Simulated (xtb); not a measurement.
# C4H5S (SMILES C=CC[C]=S): GFN2-xTB

Aim: the electronic atomisation energy of C4H5S at GFN2-xTB, from 4 runs. 

Program for the calculation: xtb 6.7.1.

11 further runs of the same task are left out: 11 set aside as unsound or not needed.

### Step 1. The system as given

The species is C4H5S (10 atoms), meant as a doublet with charge 0. As SMILES, `C=CC[C]=S`. The shape is that of a GFN2-xTB optimisation. This is one conformer, not always the lowest.

Bond lengths: C1–C2 1.318 Å, C2–C3 1.503 Å, C3–C4 1.461 Å, C4–S5 1.574 Å, C1–H6 1.076 Å, C1–H7 1.078 Å, C2–H8 1.081 Å, C3–H9 1.099 Å, C3–H10 1.098 Å. Some angles: C1–C2–C3 123.7°, C2–C3–C4 112.2°, C3–C4–S5 136.3°, C1–C2–H8 121.1°, C3–C2–H8 115.2°, C2–C1–H6 121.9°, C2–C1–H7 121.9°, C2–C3–H9 108.5°, C2–C3–H10 110.4°, C4–C3–H9 105.5°.

### Step 2. Energy and gradient at GFN2-xTB

Input file struc.xyz:

```xyz
10

C     -0.302870     1.069240     1.327840
C     -0.601440     0.074970     0.515510
C      0.401230    -0.604110    -0.374430
C     -0.054940    -0.681010    -1.760730
S      0.622020    -0.789480    -3.177860
H     -1.044970     1.534800     1.952930
H      0.698310     1.461510     1.404830
H     -1.611520    -0.303000     0.444280
H      0.513100    -1.645850    -0.043540
H      1.381080    -0.117060    -0.288830
```

Command:

```
$ xtb struc.xyz --chrg 0 -u 1 --grad -P 1 > out.txt
```

The log of the run:

```text
* xtb version 6.7.1
[...]
          :  # basis functions                  31          :
[...]
          :  # electrons                        27          :
[...]
          :  Hamiltonian                  GFN2-xTB          :
[...]
          :  net charge                          0          :
          :  unpaired electrons                  1          :
[...]
   *** convergence criteria satisfied after 11 iterations ***
[...]
         ::                     SUMMARY                     ::
         :::::::::::::::::::::::::::::::::::::::::::::::::::::
         :: total energy             -14.226127932953 Eh    ::
         :: gradient norm              0.000611206374 Eh/a0 ::
         :: HOMO-LUMO gap              0.755293797187 eV    ::
         ::.................................................::
         :: SCC energy               -14.441665499318 Eh    ::
         :: -> isotropic ES            0.002269462489 Eh    ::
         :: -> anisotropic ES          0.000784526350 Eh    ::
         :: -> anisotropic XC          0.009855093812 Eh    ::
         :: -> dispersion             -0.005703955528 Eh    ::
         :: repulsion energy           0.215537566365 Eh    ::
         :: add. restraining           0.000000000000 Eh    ::
         :: total charge              -0.000000000000 e     ::
         :::::::::::::::::::::::::::::::::::::::::::::::::::::
[...]
        14        1.0000           -0.3172185              -8.6320 (HOMO)
        15        0.0000           -0.2894620              -7.8767 (LUMO)
[...]
     #   Z          covCN         q      C6AA      α(0)
     1   6          2.837    -0.091    30.277     9.017
     2   6          2.890    -0.025    28.627     8.772
     3   6          3.826    -0.043    21.320     6.570
     4   6          1.962    -0.010    31.330     9.039
     5  16          0.996    -0.117   144.037    20.299
     6   1          0.926     0.045     2.389     2.417
     7   1          0.926     0.041     2.430     2.438
     8   1          0.926     0.047     2.358     2.401
     9   1          0.923     0.087     1.906     2.159
    10   1          0.924     0.066     2.131     2.283
[...]
     #   Z sym  total        # sym  WBO       # sym  WBO       # sym  WBO
 ---------------------------------------------------------------------------
     1   6      3.992 --     2      1.983     6      0.975     7      0.974
     2   6      3.989 --     1      1.983     3      1.001     8      0.966
     3   6      3.995 --     4      1.086     2      1.001    10      0.935
                             9      0.902
     4   6      3.427 --     5      2.255     3      1.086
     5  16      2.391 --     4      2.255
     6   1      0.996 --     1      0.975
     7   1      0.998 --     1      0.974
     8   1      0.998 --     2      0.966
     9   1      0.992 --     3      0.902
    10   1      0.995 --     3      0.935
 ---------------------------------------------------------------------------
[...]
molecular dipole:
                 x           y           z       tot (Debye)
 q only:       -0.008      -0.021       0.785
   full:        0.143      -0.034       0.959       2.465
molecular quadrupole (traceless):
[...]
          | TOTAL ENERGY              -14.226127932953 Eh   |
          | GRADIENT NORM               0.000611206374 Eh/α |
          | HOMO-LUMO GAP               0.755293797187 eV   |
           -------------------------------------------------
[...]
```

Standard error:

```text
normal termination of xtb
```

Run time: 0.035 s. Hardware: 1 thread of Arm Neoverse N1, shared host.

### Step 3. The C atom: a single-point energy at GFN2-xTB

Input file .CHRG:

```
0
```

Input file .UHF:

```
2
```

Input file coord:

```
$coord angs
     0.0000000     0.0000000     0.0000000  C
$end
```

Run the same way, it converges to -1.79330 Eh (log not shown).

### Step 4. The H atom: the energy at GFN2-xTB

.CHRG is that of step 3.

Input file .UHF:

```
1
```

Input file struc.xyz:

```xyz
1

H      0.000000     0.000000     0.000000
```

Run the same way, it converges to -0.39348 Eh (log not shown).

### Step 5. The S atom: a single-point energy at GFN2-xTB

Input file struc.xyz:

```xyz
1

S      0.00000000     0.00000000     0.00000000
```

Run the same way, it converges to -3.14646 Eh (log not shown).

### Step 6. What came out

Level: GFN2-xTB.

| quantity | value |
| --- | --- |
| molecule: total energy | -14.22613 Eh |
| molecule: dipole moment | 2.46 D |
| molecule: HOMO energy (partly filled) | -8.63 eV |
| molecule: LUMO energy | -7.88 eV |
| molecule: dispersion energy | -14.98 kJ/mol |
| molecule: largest force on an atom | 0.017 eV/Å |
| molecule: mean polarisability (D4 model) | 65.4 bohr³ |
| C atom: total energy | -1.79330 Eh |
| C atom: dipole moment | 0.00 D |
| C atom: HOMO energy (partly filled) | -12.88 eV |
| C atom: LUMO energy | -12.88 eV |
| C atom: mean polarisability (D4 model) | 12.3 bohr³ |
| H atom: total energy | -0.39348 Eh |
| H atom: dipole moment | 0.00 D |
| H atom: HOMO energy (partly filled) | -10.71 eV |
| H atom: mean polarisability (D4 model) | 5.0 bohr³ |
| S atom: total energy | -3.14646 Eh |
| S atom: dipole moment | 0.00 D |
| S atom: HOMO energy (partly filled) | -11.38 eV |
| S atom: LUMO energy | -0.42 eV |
| S atom: mean polarisability (D4 model) | 19.6 bohr³ |
| electronic atomisation energy | 52.765 eV |

**Reading.** The method runs without spin polarisation, so open shells lack the exchange term that lowers high spin: such energies come out too high. Taking the molecule apart into free atoms costs 52.76 eV (5091 kJ/mol), before zero-point energy and without spin-orbit coupling. Tight-binding and semi-empirical models aren't fitted to free atoms, so this value can be far from the true one. Mulliken charges (molecule) run from -0.12 on S5 to +0.09 on H9.
